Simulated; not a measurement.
# SrHgN: what a guessed cell relaxes into, part 2 of 2

Where does this trial cell of SrHgN go when cell and atoms are let free?

DFT PBE, scalar-relativistic, plane waves, PAW.

### Step 4. Full relaxation

The end of the coarse run is made exact in the group found at a tolerance of 0.06 Å and reduced to its primitive cell.

File input.yaml:

```yaml
crystal:
  lattice:
    - [3.4550384803, 0.0, 0.0]
    - [0.0, 3.4550384803, 0.0]
    - [0.0, 0.0, 6.2673107179]
  atoms:
    - { symbol: Sr, position: [0.5, 0.5, 0.0] }
    - { symbol: Hg, position: [0.5, 0.5, 0.5] }
    - { symbol: "N", position: [0.0, 0.0, 0.5] }
basis:
  ecutwfc: 420
kpoints:
  mp_grid: { grid: [14, 14, 8] }
hamiltonian:
  xc: pbe
scf:
  occupations: { method: gaussian, width: 0.1 }
output:
  forces: true
  stress: true
  eigenvalues: true
  write_density: true
  write_potential: true
  elf: true
  volumetric_format: npy
relax:
  adjacent_minimum: "off"
  f_tol: 0.01
  max_steps: 80
  cell: { stress_tol: 0.05 }
```

The run is started by

```console
> dft run input.yaml --threads 1 --pin off --max-ram 2560MiB --backend cpu --events-out ev --progress --plain --runs-dir out
```

The log of the run, cut to the lines that bear on the results:

```text
Warning: RAYON_NUM_THREADS=1 ignored (pool sized by the plan → 1); use --threads N
[...]
Pseudopotentials: kind: paw
Pseudopotential: Sr, paw, valence charge 10, recommended cutoff 420 eV (normal), Sr.paw
Pseudopotential: Hg, paw, valence charge 20, recommended cutoff 420 eV (normal), Hg.paw
Pseudopotential: N, paw, valence charge 5, recommended cutoff 420 eV (normal), N.paw
Functional definition: PBE
[...]
Crystal: 3 atoms, lattice volume = 74.815 Å³
Basis set: ecut = 420 eV, 1457 PW (Γ), exchange–correlation on 48×48×90 points (8 copies of the dense FFT grid, shifted against one another)
Bands: 22, of which v1, the nominal top of the filled ones, is band 18 counted from 1 (17 counted from 0)
Symmetry: 16 space group operations
Space group: P4/mmm (ITA 123), of the structure as read, at distance tolerance 4.2e-5 Å
k-points: 180 of 1568
[...]
  atom   1  Sr     0.00000000     0.00000000     0.00000000
  atom   2  Hg     0.00000000     0.00000000     0.00000000
  atom   3  N     -0.00000000    -0.00000000     0.00000000
[...]
--- Stress (GPa, compression-positive) ---
        0.024195       0.000000       0.000000
        0.000000       0.024195       0.000000
        0.000000       0.000000      -0.044526
  P = ⅓ Tr σ = 0.0013 GPa (0.013 kbar)
--- Band table (eV; the first three rows and the last of 180) ---
[... band rows left out ...]
[...]
--- Relaxed structure (2 steps of the walk, 2 accepted, 1 SCFs on fresh bases) ---
  F+E_penalty+E_count = -17738.11124440 eV   max|allowed force component| = 1.966e-29 eV/Å   (the final SCF, on the basis selected at the relaxed cell)
  cell:  # Å, volume = 74.8650 Å³
    - [3.45727323183875, -1.9739722937004476e-35, 0.0]
    - [-1.9739722937004476e-35, 3.45727323183875, 0.0]
    - [0.0, 0.0, 6.263416701632209]
  atoms:
    - { symbol: Sr, position: [0.5, 0.5, 0.0] }
    - { symbol: Hg, position: [0.5, 0.5, 0.5] }
    - { symbol: N, position: [2.903262925785381e-37, -2.9032629257853814e-37, 0.5] }
```

Run time: 44 s. Hardware: 1 thread of Arm Neoverse V2, shared host; peak memory 0.52 GiB.

Step by step:

| step | E - E(step 1) (eV/cell) | largest force component (eV/Å) | pressure (GPa) | volume (Å³) |
| --- | --- | --- | --- | --- |
| 1 | 0.0000 | 0.0000 | 0.04 | 74.81 |
| 2 | 0.0000 | 0.0000 | 0.00 | 74.86 |
| 3 | 0.0000 | 0.0000 | 0.00 | 74.86 |

Step 1 is the start. Step 3 repeats the geometry before it on a plane-wave basis chosen anew for that cell, so its energy need not be comparable with the rows above.

|  | before | after | change |
| --- | --- | --- | --- |
| a (Å) | 3.455 | 3.457 | +0.1 % |
| b (Å) | 3.455 | 3.457 | +0.1 % |
| c (Å) | 6.267 | 6.263 | -0.1 % |
| volume (Å³/atom) | 24.94 | 24.95 | +0.1 % |
| shortest distance (Å) | 2.443 | 2.445 | +0.1 % |
| space group (0.01 Å) | P4/mmm | P4/mmm | same |

The run keeps the 16 symmetry operations of the start, so it could not have lowered the symmetry.

Density in a lattice plane of the grid's cell (edges 3.46 and 6.26 Å, at 0.500 of the third edge), which holds Sr and Hg.

Ten even steps from ' ' (0.03 e/Å³) to '@' (17.45 e/Å³):
```
          ..........        
            ......          
                            
                            
                            
                            
                            
          ..::--::..        
        ..--++##++--..      
        ..==%%@@%%==..      
        ..--++##++--..      
          ..::--::..        
                            
                            
                            
                            
                            
            ......          
          ..........        
          ....  ....        
```
Columns run along the first of these edges and rows up along the second, over one cell in 14 and 20 even steps from the bottom left corner. Atoms in the plane (fractional): Sr at (0.50, 0.00), Hg at (0.50, 0.50).

ELF in the same plane.

Ten even steps from ' ' (0.00) to '@' (0.86):
```
....::##@@@@**==**@@@@##::..
..  ..==%%@@@@@@@@@@%%==..  
..    ..--**%%@@%%**--..    
          ..::::::..        
    ......................  
  ....::--------------::....
  ....::--==========--::....
  ..::--==++++++++++==--::..
  ..::--++****##****++--::..
  ..::--++**##@@##**++--::..
  ..::--++****##****++--::..
  ..::--==++++++++++==--::..
  ....::--==========--::....
  ....::--------------::....
    ......................  
          ..::::::..        
..    ..--**%%@@%%**--..    
..  ..==%%@@@@@@@@@@%%==..  
....::##@@@@**==**@@@@##::..
....--%%@@%%::  ::%%@@%%--..
```
Columns run along the first of these edges and rows up along the second, over one cell in 14 and 20 even steps from the bottom left corner. Atoms in the plane (fractional): Sr at (0.50, 0.00), Hg at (0.50, 0.50).

Both are smooth fields of the valence electrons: close to the nuclei they are not physical.

Maxima of ELF outside the ion cores: 0.86 in the shell around N, 0.6 Å from N; 0.74 between the atoms, 2.4 Å from Sr.

### Step 5. Changing settings: dispersion d3bjatm, eigensolver.kind davidson

input.yaml: that of step 4 with these lines changed.

```diff
@@ -15,12 +15,10 @@
   xc: pbe
+  dispersion: d3bjatm
 scf:
   occupations: { method: gaussian, width: 0.1 }
+  eigensolver: { kind: davidson }
 output:
   forces: true
+  eigenvalues: true
   stress: true
-  eigenvalues: true
-  write_density: true
-  write_potential: true
-  elf: true
-  volumetric_format: npy
 relax:
```

The run is started by

```console
> dft run input.yaml --threads 1 --pin off --max-ram 2560MiB --backend cpu --events-out ev --progress --plain --runs-dir out
```

The log of the run, cut to the lines that bear on the results:

```text
Warning: RAYON_NUM_THREADS=1 ignored (pool sized by the plan → 1); use --threads N
[...]
[... 5 set-up lines as earlier in the session ...]
[...]
Crystal: 3 atoms, lattice volume = 74.815 Å³
Basis set: ecut = 420 eV, 1457 PW (Γ), exchange–correlation on 48×48×90 points (8 copies of the dense FFT grid, shifted against one another)
Bands: 22, of which v1, the nominal top of the filled ones, is band 18 counted from 1 (17 counted from 0)
[... 2 set-up lines as earlier in the session ...]
k-points: 180 of 1568
[...]
--- Forces (eV/Å), atoms counted from 1 ---
  atom   1  Sr     0.00000000     0.00000000     0.00000000
  atom   2  Hg    -0.00000000     0.00000000     0.00000000
  atom   3  N      0.00000000     0.00000000     0.00000000
[...]
--- Stress (GPa, compression-positive) ---
        0.003235       0.000000       0.000000
        0.000000       0.003235       0.000000
        0.000000       0.000000      -0.002178
  P = ⅓ Tr σ = 0.0014 GPa (0.014 kbar)
--- Band table (eV; the first three rows and the last of 180) ---
[... band rows left out ...]
[...]
--- Relaxed structure (4 steps of the walk, 4 accepted, 2 SCFs on fresh bases) ---
  F+E_penalty+E_count = -17738.86105972 eV   max|allowed force component| = 9.466e-30 eV/Å   (the final SCF, on the basis selected at the relaxed cell)
  cell:  # Å, volume = 72.1935 Å³
    - [3.422256062123418, -3.2077049772632275e-34, 0.0]
    - [-3.2077049772632275e-34, 3.422256062123418, 0.0]
    - [0.0, 0.0, 6.164145134005359]
  atoms:
    - { symbol: Sr, position: [0.5, 0.5, 0.0] }
    - { symbol: Hg, position: [0.5, 0.5, 0.5] }
    - { symbol: N, position: [-3.4839155109424574e-36, 0.0, 0.5] }
```

Run time: 94 s. Hardware: 1 thread of Arm Neoverse V2, shared host; peak memory 0.46 GiB.

| run | ending | energy change | pressure (GPa) | gap (eV) | force (eV/Å) | cycles | time |
| --- | --- | --- | --- | --- | --- | --- | --- |
| step 4 | converged | 0 | 0.0 | 0.00 | 0.00 | - | 44 s |
| variant | converged | -249.9 meV/atom (offset of the dispersion model) | 0.0 | 0.00 | 0.00 | - | 94 s |

Changing the dispersion term and solver moves the energy by -249.9 meV/atom, and the final volume goes from 74.86 to 72.19 Å³. The dispersion term adds attraction between atoms.

### Step 6. What came out

What follows sums up all 2 parts. Changes of volume or cell count from the first structure of part 1.

| quantity | value |
| --- | --- |
| symmetry at the end (tolerance 0.05 Å) | space group P4/mmm (No. 123) |
| conventional cell | a = 3.457 Å, b = 3.457 Å, c = 6.263 Å, α = 90.00°, β = 90.00°, γ = 90.00° |
| volume | 24.95 Å³/atom |
| energy over the elements (uncorrected; H, N, O, F and Cl as molecules) | +1.19 eV/atom |
| gap on the mesh | none (metal) |

**Reading.** The space group P4/mmm (No. 123) is kept, and the volume per atom grows by 7.7 % from the first guess. With a positive formation energy it can't be a ground state. No finished test with a distortion of lower symmetry is shown, so the end may be a saddle point. The runs treat Hg without spin-orbit coupling. The final runs have no spin polarisation, so no magnetic state was tried and one may lie lower.
